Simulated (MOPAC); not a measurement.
# A workflow on CH5AlN2 (SMILES [H]/N=[CH]/[AlH][NH2])

Aim: a geometry optimisation (singlet CH5AlN2, PM3), then a calculation of the kind “saddle” (singlet CH5AlN2, PM3), then a transition-state search (singlet CH5AlN2, PM3), then the harmonic vibrations (singlet CH5AlN2, PM3), then a reaction path (singlet CH5AlN2, PM3) of CH5AlN2. 

Program for the calculation: MOPAC 23.2.5.

9 further runs of the same task are left out: 3 that didn't finish, 6 set aside as unsound or not needed.

**1. The structure to begin with**

CH5AlN2 has 9 atoms, charge 0, and is taken as a singlet. As SMILES, `[H]/N=[CH]/[AlH][NH2]`. The shape comes from a force field and isn't a relaxed structure. This is one conformer, not always the lowest. The run starts from this shape.

Bond lengths: N1–C2 1.263 Å, C2–Al3 1.941 Å, Al3–N4 1.880 Å, N1–H5 1.095 Å, C2–H6 1.084 Å, Al3–H7 1.646 Å, N4–H8 1.072 Å, N4–H9 1.106 Å. Angles: N1–C2–Al3 117.3°, C2–Al3–N4 123.0°, N1–C2–H6 122.7°, Al3–C2–H6 120.1°, C2–N1–H5 117.4°, C2–Al3–H7 120.4°, N4–Al3–H7 116.6°, Al3–N4–H8 103.8°, Al3–N4–H9 108.0°, H8–N4–H9 102.9°.

**2. A geometry optimisation at PM3 (run 1)**

Contents of mol.mop:

```
GNORM=0.2 CYCLES=200 PM3 AUX(PRECISION=6) T=10M THREADS=1
CH5AlN2 optimise

N      0.033900 +1     1.721100 +1    -1.448500 +1
C     -0.424700 +1     0.921200 +1    -0.584800 +1
Al     0.752400 +1    -0.494300 +1     0.029400 +1
N      0.253800 +1    -1.740500 +1     1.346300 +1
H     -0.636100 +1     2.507000 +1    -1.813800 +1
H     -1.428400 +1     1.004300 +1    -0.185200 +1
H      2.295300 +1    -0.597400 +1    -0.534600 +1
H     -0.636700 +1    -2.187800 +1     0.950800 +1
H     -0.120800 +1    -1.179900 +1     2.223200 +1
```

Started as:

```console
$ mopac mol.mop
```

mol.out:

```text
MOPAC v23.2.5
PM3 CALCULATION RESULTS
[...]
 *  GNORM      - EXIT WHEN GRADIENT NORM DROPS BELOW 0.200
[...]
           Empirical Formula: C H5 N2 Al  =     9 atoms
      MOLECULAR POINT GROUP   :   Cs
[...]
 CYCLE:     1 TIME:   0.008 TIME LEFT: 10.00M  GRAD.:   164.090 HEAT:  65.27894
[...]
 CYCLE:   117 TIME:   0.000 TIME LEFT: 10.00M  GRAD.:     0.133 HEAT:  22.15765
[...]
     SCF FIELD WAS ACHIEVED
[...]
          FINAL HEAT OF FORMATION =         22.15765 KCAL/MOL =      92.70760 KJ/MOL
          COSMO AREA              =        113.76 SQUARE ANGSTROMS
          COSMO VOLUME            =        100.18 CUBIC ANGSTROMS
          GRADIENT NORM           =          0.13321          =       0.04440 PER ATOM
          IONIZATION POTENTIAL    =          8.935707 EV
          HOMO LUMO ENERGIES (EV) =         -8.936 -1.361
          NO. OF FILLED LEVELS    =         11
          MOLECULAR WEIGHT        =         72.0454         POINT GROUP:  C1
[...]
                             CARTESIAN COORDINATES
   1    N       -0.491548572     0.954205214    -1.440243580
   2    C       -0.037162677     1.324189253    -0.301124986
   3   Al        0.825826322    -0.232250861     0.276404098
   4    N       -0.012940541    -1.664639283     0.838456469
   5    H       -0.966611895     1.604432498    -2.018712616
   6    H       -0.119227861     2.316571443     0.129105412
   7    H        2.370046988    -0.291154284     0.115724346
   8    H        0.417355474    -2.536749495     1.033851183
   9    H       -0.992811445    -1.717812144     0.985557924
           Empirical Formula: C H5 N2 Al  =     9 atoms
      MOLECULAR POINT GROUP   :   C1
[...]
              NET ATOMIC CHARGES AND DIPOLE CONTRIBUTIONS
  ATOM NO.   TYPE          CHARGE      No. of ELECS.   s-Pop       p-Pop
    1          N          -0.070107        5.0701     1.56457     3.50553
    2          C          -0.309913        4.3099     1.31725     2.99266
    3         Al           0.397901        2.6021     0.49289     2.10921
    4          N          -0.023414        5.0234     1.35838     3.66503
    5          H           0.043257        0.9567     0.95674
    6          H           0.055350        0.9447     0.94465
    7          H          -0.154577        1.1546     1.15458
    8          H           0.032804        0.9672     0.96720
    9          H           0.028698        0.9713     0.97130
 DIPOLE           X         Y         Z       TOTAL
 POINT-CHG.    -0.263    -2.020     1.195     2.362
 HYBRID        -1.184     1.239    -0.019     1.714
 SUM           -1.447    -0.781     1.176     2.022
[...]
 * JOB ENDED NORMALLY *
[...]
```

Wall time 0.2 s (1 thread of Arm Neoverse V1, shared host).

The path in brief:

```
step  energy from the first frame kept (eV)  largest force (eV/Å)
   0                                 0.0000                3.6251
   5                                -0.7598                1.5532
  10                                -0.8409                0.2068
  15                                -0.8709                0.2496
  20                                -1.0506                2.2398
  25                                -1.4650                2.5955
  30                                -1.7002                0.2492
  35                                -1.7465                0.2622
  40                                -1.7525                0.0563
  45                                -1.7533                0.0394
  50                                -1.7548                0.0568
  55                                -1.7583                0.1066
  60                                -1.7624                0.3115
  65                                -1.7785                0.0522
  70                                -1.8011                0.6683
  75                                -1.8120                0.1809
  80                                -1.8250                0.3871
  85                                -1.8529                0.3966
  90                                -1.8648                0.1137
  95                                -1.8692                0.0961
 100                                -1.8698                0.0224
 105                                -1.8698                0.0450
 110                                -1.8699                0.0103
 115                                -1.8699                0.0096
 116                                -1.8699                0.0042
```

After the run. Bond lengths: N1–C2 1.281 Å, C2–Al3 1.871 Å, Al3–N4 1.752 Å, N1–H5 0.992 Å, C2–H6 1.085 Å, Al3–H7 1.554 Å, N4–H8 0.992 Å, N4–H9 0.992 Å. Angles: N1–C2–Al3 101.4°, C2–Al3–N4 123.9°, N1–C2–H6 126.2°, Al3–C2–H6 132.3°, C2–N1–H5 120.0°, C2–Al3–H7 117.3°, N4–Al3–H7 118.5°, Al3–N4–H8 125.0°, Al3–N4–H9 124.3°, H8–N4–H9 110.6°.

**3. A calculation of the kind “saddle” at PM3 (run 3)**

Contents of mol.mop:

```
XYZ BAR=0.05 SADDLE PM3 AUX(PRECISION=9) THREADS=1
CH5AlN2 charge 0

N     -0.491549     0.954205    -1.440244
C     -0.037163     1.324189    -0.301125
Al     0.825826    -0.232251     0.276404
N     -0.012941    -1.664639     0.838456
H     -0.966612     1.604432    -2.018713
H     -0.119228     2.316571     0.129105
H      2.370047    -0.291154     0.115724
H      0.417355    -2.536749     1.033851
H     -0.992811    -1.717812     0.985558

N      0.212433     1.741316    -1.204454
C     -0.687509     0.825420    -0.997548
Al    -0.125186    -0.439267     0.207661
N      0.511508    -1.584207     1.360995
H      0.108908     2.511346    -1.820310
H     -1.644785     0.862666    -1.513779
H      1.076529     1.687292    -0.722263
H      1.021478    -2.405672     1.137273
H      0.416986    -1.522818     2.347010
```

Started as:

```console
$ mopac mol.mop
```

mol.out:

```text
MOPAC v23.2.5
PM3 CALCULATION RESULTS
[...]
           Empirical Formula: C H5 N2 Al  =     9 atoms
      MOLECULAR POINT GROUP   :   C1
[...]
 GRADIENT NORM       0.162935
[...]
 GRADIENT NORM       2.104512
[...]
          GRADIENT NORM           =          9.21846          =       3.07282 PER ATOM
[...]
          NO. OF FILLED LEVELS    =         11
[...]
     SCF FIELD WAS ACHIEVED
[...]
          FINAL HEAT OF FORMATION =         51.88877 KCAL/MOL =     217.10262 KJ/MOL
          COSMO AREA              =        113.58 SQUARE ANGSTROMS
          COSMO VOLUME            =        100.11 CUBIC ANGSTROMS
          GRADIENT NORM           =          8.25109          =       2.75036 PER ATOM
          IONIZATION POTENTIAL    =          8.097372 EV
          HOMO LUMO ENERGIES (EV) =         -8.097 -1.669
          NO. OF FILLED LEVELS    =         11
          MOLECULAR WEIGHT        =         72.0454         POINT GROUP:  C1
[...]
                             CARTESIAN COORDINATES
   1    N        0.274385304     1.510920620    -1.413167447
   2    C       -0.733207147     1.191664484    -0.657770456
   3   Al        0.165159366     0.223510916     0.692443177
   4    N        0.545187271    -1.384781534     1.253005535
   5    H        0.168399097     1.715807649    -2.380142811
   6    H       -1.769133363     1.233792980    -0.970810627
   7    H        1.287239436     1.190005582    -0.225746421
   8    H        1.433360227    -1.703932915     1.556457204
   9    H       -0.096195146    -2.145487439     1.255952333
           Empirical Formula: C H5 N2 Al  =     9 atoms
      MOLECULAR POINT GROUP   :   C1
[...]
              NET ATOMIC CHARGES AND DIPOLE CONTRIBUTIONS
  ATOM NO.   TYPE          CHARGE      No. of ELECS.   s-Pop       p-Pop
    1          N          -0.030359        5.0304     1.55405     3.47631
    2          C          -0.290075        4.2901     1.36901     2.92107
    3         Al          -0.079929        3.0799     0.29084     2.78909
    4          N           0.014178        4.9858     1.38059     3.60524
    5          H           0.031500        0.9685     0.96850
    6          H           0.061903        0.9381     0.93810
    7          H           0.240792        0.7592     0.75921
    8          H           0.026696        0.9733     0.97330
    9          H           0.025294        0.9747     0.97471
 DIPOLE           X         Y         Z       TOTAL
 POINT-CHG.     2.116    -0.537     0.384     2.216
 HYBRID        -1.590    -0.710    -1.142     2.082
 SUM            0.526    -1.247    -0.758     1.551
[...]
 * JOB ENDED NORMALLY *
[...]
```

It took 0.54 s on 1 thread of Arm Neoverse V1, shared host.

**4. Base: a transition-state search at PM3 (run 4)**

Contents of input.mop:

```
PM3 CYCLES=150 GNORM=0.1 TS AUX(PRECISION=6) T=10M THREADS=1
CH5AlN2 ts

N      0.274385 1     1.510921 1    -1.413167 1
C     -0.733207 1     1.191664 1    -0.657770 1
Al     0.165159 1     0.223511 1     0.692443 1
N      0.545187 1    -1.384782 1     1.253006 1
H      0.168399 1     1.715808 1    -2.380143 1
H     -1.769133 1     1.233793 1    -0.970811 1
H      1.287239 1     1.190006 1    -0.225746 1
H      1.433360 1    -1.703933 1     1.556457 1
H     -0.096195 1    -2.145487 1     1.255952 1
```

Started as:

```console
$ mopac input.mop
```

input.out:

```text
MOPAC v23.2.5
PM3 CALCULATION RESULTS
[...]
 *  GNORM      - EXIT WHEN GRADIENT NORM DROPS BELOW 0.100
[...]
           Empirical Formula: C H5 N2 Al  =     9 atoms
      MOLECULAR POINT GROUP   :   C1
[...]
 CYCLE:     1 TIME:   0.031 TIME LEFT: 10.00M  GRAD.:     8.184 HEAT:  51.89005
[...]
 CYCLE:    36 TIME:   0.000 TIME LEFT: 10.00M  GRAD.:     0.089 HEAT:  48.55333
[...]
     SCF FIELD WAS ACHIEVED
[...]
          FINAL HEAT OF FORMATION =         48.55333 KCAL/MOL =     203.14713 KJ/MOL
          COSMO AREA              =        113.41 SQUARE ANGSTROMS
          COSMO VOLUME            =         99.82 CUBIC ANGSTROMS
          GRADIENT NORM           =          0.08896          =       0.02965 PER ATOM
          IONIZATION POTENTIAL    =          8.008617 EV
          HOMO LUMO ENERGIES (EV) =         -8.009 -1.720
          NO. OF FILLED LEVELS    =         11
          MOLECULAR WEIGHT        =         72.0454         POINT GROUP:  Cs
[...]
                             CARTESIAN COORDINATES
   1    N        0.226987078     1.779514122    -1.348336439
   2    C       -0.708339909     1.087569659    -0.779983422
   3   Al        0.245268669    -0.084936273     0.347104166
   4    N        0.518791657    -1.356154812     1.507931655
   5    H        0.031695253     2.491845379    -2.012785039
   6    H       -1.766715567     1.223962823    -0.975563952
   7    H        1.326067532     0.974331014    -0.541885047
   8    H        1.403459988    -1.660761351     1.840852222
   9    H       -0.196075422    -1.891943893     1.941751835
           Empirical Formula: C H5 N2 Al  =     9 atoms
      MOLECULAR POINT GROUP   :   Cs
[...]
              NET ATOMIC CHARGES AND DIPOLE CONTRIBUTIONS
  ATOM NO.   TYPE          CHARGE      No. of ELECS.   s-Pop       p-Pop
    1          N          -0.037648        5.0376     1.56740     3.47024
    2          C          -0.296427        4.2964     1.36270     2.93372
    3         Al          -0.091081        3.0911     0.29870     2.79238
    4          N           0.035438        4.9646     1.38006     3.58451
    5          H           0.030235        0.9698     0.96977
    6          H           0.059797        0.9402     0.94020
    7          H           0.247960        0.7520     0.75204
    8          H           0.027269        0.9727     0.97273
    9          H           0.024457        0.9755     0.97554
 DIPOLE           X         Y         Z       TOTAL
 POINT-CHG.     2.186    -0.630     0.711     2.383
 HYBRID        -1.795     0.212    -0.325     1.836
 SUM            0.391    -0.418     0.386     0.690
[...]
 * JOB ENDED NORMALLY *
[...]
```

Run time: 0.14 s. Hardware: 1 thread of Arm Neoverse V1, shared host.

Steps, from the record of the run:

```
step  energy from the first frame kept (eV)  largest force (eV/Å)
   0                                 0.0000                0.1976
   2                                -0.0564                0.1975
   4                                -0.1112                0.4338
   6                                -0.1260                0.4693
   8                                -0.1344                0.2138
  10                                -0.1368                0.3369
  12                                -0.1403                0.1976
  14                                -0.1418                0.0725
  16                                -0.1435                0.0431
  18                                -0.1443                0.0971
  20                                -0.1445                0.0707
  22                                -0.1444                0.0866
  24                                -0.1444                0.0649
  26                                -0.1440                0.0338
  28                                -0.1446                0.0205
  30                                -0.1447                0.0293
  32                                -0.1447                0.0104
  34                                -0.1447                0.0029
  35                                -0.1447                0.0021
```

After the run. Bond lengths: N1–C2 1.295 Å, C2–Al3 1.885 Å, Al3–N4 1.743 Å, N1–H5 0.994 Å, C2–H6 1.085 Å, Al3–H7 1.755 Å, N4–H8 0.993 Å, N4–H9 0.993 Å. Angles: N1–C2–Al3 103.3°, C2–Al3–N4 158.6°, N1–C2–H6 123.9°, Al3–C2–H6 132.8°, C2–N1–H5 122.3°, C2–Al3–H7 68.5°, N4–Al3–H7 132.9°, Al3–N4–H8 125.9°, Al3–N4–H9 124.8°, H8–N4–H9 109.2°.

**5. Base: the harmonic vibrations at PM3 (run 5)**

Contents of ch5aln2.mop:

```
PM3 FORCE THERMO AUX(PRECISION=6) T=10M THREADS=1
job CH5AlN2

N 0.226987 1 1.779514 1 -1.348336 1
C -0.708340 1 1.087570 1 -0.779983 1
Al 0.245269 1 -0.084936 1 0.347104 1
N 0.518792 1 -1.356155 1 1.507932 1
H 0.031695 1 2.491845 1 -2.012785 1
H -1.766716 1 1.223963 1 -0.975564 1
H 1.326068 1 0.974331 1 -0.541885 1
H 1.403460 1 -1.660761 1 1.840852 1
H -0.196075 1 -1.891944 1 1.941752 1
```

Started as:

```console
$ mopac ch5aln2.mop
```

ch5aln2.out:

```text
MOPAC v23.2.5
PM3 CALCULATION RESULTS
[...]
           Empirical Formula: C H5 N2 Al  =     9 atoms
      MOLECULAR POINT GROUP   :   Cs
[...]
 DIPOLE           X         Y         Z       TOTAL
 POINT-CHG.    -0.930     2.194    -0.002     2.383
 HYBRID         1.041    -1.513    -0.012     1.836
 SUM            0.110     0.681    -0.014     0.690
          GRADIENT NORM =   0.14545
[...]
         ENERGY IS NOT MEANINGFULL. ZERO POINT ENERGY PRINTED
[...]
 FREQUENCY         -1503.79         N 1 -- H 7         -51.4% (-92.6%)     88.0%
[...]
 FREQUENCY            91.28         Al3 -- N 4         +31.9% (267.4%)      0.0%
[...]
 FREQUENCY          3104.94         C 2 -- H 6         +97.0% ( 99.9%)    100.0%
[...]
 FREQUENCY          3392.89         N 1 -- H 5         +97.0% ( 99.9%)    100.0%
[...]
 FREQUENCY          3480.97         N 4 -- H 9         +51.2% ( 73.8%)     97.6%
[...]
 FREQUENCY          3607.18         N 4 -- H 8         +51.5% ( 70.0%)     98.2%
[...]
   TEMP. (K)   PARTITION FUNCTION   H.O.F.    ENTHALPY  HEAT CAPACITY ENTROPY
                                   KCAL/MOL   CAL/MOLE    CAL/K/MOL  CAL/K/MOL
 298.00  VIB.     0.8599D+01                  1721.5388    12.5741    10.0528
         ROT.     0.5241D+05                   888.2803     2.9808    24.5754
         INT.     0.4507D+06                  2609.8191    15.5549    34.6282
         TRA.     0.5912D+27                  1480.4672     4.9680    38.7384
         TOT.                       48.553    4090.2862    20.5229    73.3666
 200.00  VIB.     0.3424D+01                   712.2435     7.9674     6.0069
         ROT.     0.2881D+05                   596.1613     2.9808    23.3867
[...]
           FORCE CONSTANT IN CARTESIAN COORDINATES (Millidynes/A)
    ATOM   CHEMICAL       X               Y               Z
   NUMBER   SYMBOL  FORCE CONSTANT  FORCE CONSTANT  FORCE CONSTANT
      1       N       15.250830        6.758236        1.236735
      2       C       14.000558        6.413902        1.311304
      3      Al        3.452483        6.279361        0.390587
      4       N        9.334399        9.794916        1.107285
      5       H        2.370784        4.689274        0.316861
      6       H        2.037975        3.833775        0.330699
      7       H        0.908781       -0.830031        0.191852
      8       H        1.737999        6.300144        0.226001
      9       H        7.013790        1.008050        0.212752
[...]
 * JOB ENDED NORMALLY *
[...]
```

Wall time 0.1 s (1 thread of Arm Neoverse V1, shared host).

**6. Base: a reaction path at PM3 (path step 0.1 angstrom) (run 6)**

Contents of job.mop:

```
CYCLES=60 IRC=1* X-PRIORITY=0.1 PM3 THREADS=1 AUX(PRECISION=6)
irc of CH5AlN2

N      0.226987 +1     1.779514 +1    -1.348336 +1
C     -0.708340 +1     1.087570 +1    -0.779983 +1
Al     0.245269 +1    -0.084936 +1     0.347104 +1
N      0.518792 +1    -1.356155 +1     1.507932 +1
H      0.031695 +1     2.491845 +1    -2.012785 +1
H     -1.766716 +1     1.223963 +1    -0.975564 +1
H      1.326068 +1     0.974331 +1    -0.541885 +1
H      1.403460 +1    -1.660761 +1     1.840852 +1
H     -0.196075 +1    -1.891944 +1     1.941752 +1
```

Started as:

```console
$ mopac job.mop
```

job.out:

```text
MOPAC v23.2.5
PM3 CALCULATION RESULTS
[...]
          CARTESIAN COORDINATES
    NO.       ATOM           X           Y           Z
     1         N          0.2270      1.7795     -1.3483
     2         C         -0.7083      1.0876     -0.7800
     3        Al          0.2453     -0.0849      0.3471
     4         N          0.5188     -1.3562      1.5079
     5         H          0.0317      2.4918     -2.0128
     6         H         -1.7667      1.2240     -0.9756
     7         H          1.3261      0.9743     -0.5419
     8         H          1.4035     -1.6608      1.8409
     9         H         -0.1961     -1.8919      1.9418
           Empirical Formula: C H5 N2 Al  =     9 atoms
      MOLECULAR POINT GROUP   :   Cs
[...]
 DIPOLE           X         Y         Z       TOTAL
 POINT-CHG.    -0.930     2.194    -0.002     2.383
 HYBRID         1.041    -1.513    -0.012     1.836
 SUM            0.110     0.681    -0.014     0.690
          GRADIENT NORM =   0.16043
[...]
     POINT   POTENTIAL  +  ENERGY LOST   =   TOTAL      ERROR    REF%   MOVEMENT
       1      48.55334      0.00000         48.55334   0.00000     1   %  0.0000
[...]
     POINT   POTENTIAL  +  ENERGY LOST   =   TOTAL      ERROR    REF%   MOVEMENT
       1      48.55333      0.00000         48.55333   0.00000     1   %  0.0000
[...]
 * JOB ENDED NORMALLY *
[...]
```

Run time: 2.5 s. Hardware: 1 thread of Arm Neoverse V1, shared host.

Step by step:

```
step  energy from the first frame kept (eV)
   0                                 0.0000
   5                                 0.0087
  10                                 0.0288
  15                                 0.0609
  20                                 0.1056
  25                                 0.1635
  30                                 0.2350
  35                                 0.3201
  40                                 0.5207
  45                                 0.8417
  50                                 0.9963
  55                                -0.1160
  60                                -0.9545
  65                                -1.1014
  70                                -1.1541
  75                                -1.1812
  80                                -1.1994
  85                                -1.2152
  90                                -1.2394
  95                                -1.2694
 100                                -1.2984
 105                                -1.3197
 108                                -1.3270
```

**7. Results**

| quantity | value |
| --- | --- |
| run 1, PM3: dipole moment | 2.02 D |
| run 1, PM3: HOMO energy | -8.94 eV |
| run 1, PM3: LUMO energy | -1.36 eV |
| run 1, PM3: HOMO–LUMO gap | 7.58 eV |
| run 1, PM3: heat of formation | 22.2 kcal/mol |
| run 3, PM3: dipole moment | 1.55 D |
| run 3, PM3: HOMO energy | -8.10 eV |
| run 3, PM3: LUMO energy | -1.67 eV |
| run 3, PM3: HOMO–LUMO gap | 6.43 eV |
| run 3, PM3: heat of formation | 51.9 kcal/mol |
| run 3, PM3: largest force on an atom | 0.193 eV/Å |
| base, run 4: dipole moment | 0.69 D |
| base, run 4: HOMO energy | -8.01 eV |
| base, run 4: LUMO energy | -1.72 eV |
| base, run 4: HOMO–LUMO gap | 6.29 eV |
| base, run 4: heat of formation | 48.6 kcal/mol |
| base, run 5: heat of formation | 48.6 kcal/mol |
| base, run 5: lowest harmonic wavenumber | 1504i cm⁻¹ (imaginary) |
| base, run 5: highest harmonic wavenumber | 3607 cm⁻¹ |
| base, run 6: heat of formation | 48.6 kcal/mol |

The optimisation (run 1, PM3) took 116 steps and changed the energy by -1.870 eV. 1 mode is imaginary (lowest 1504i cm⁻¹): a first-order saddle point.
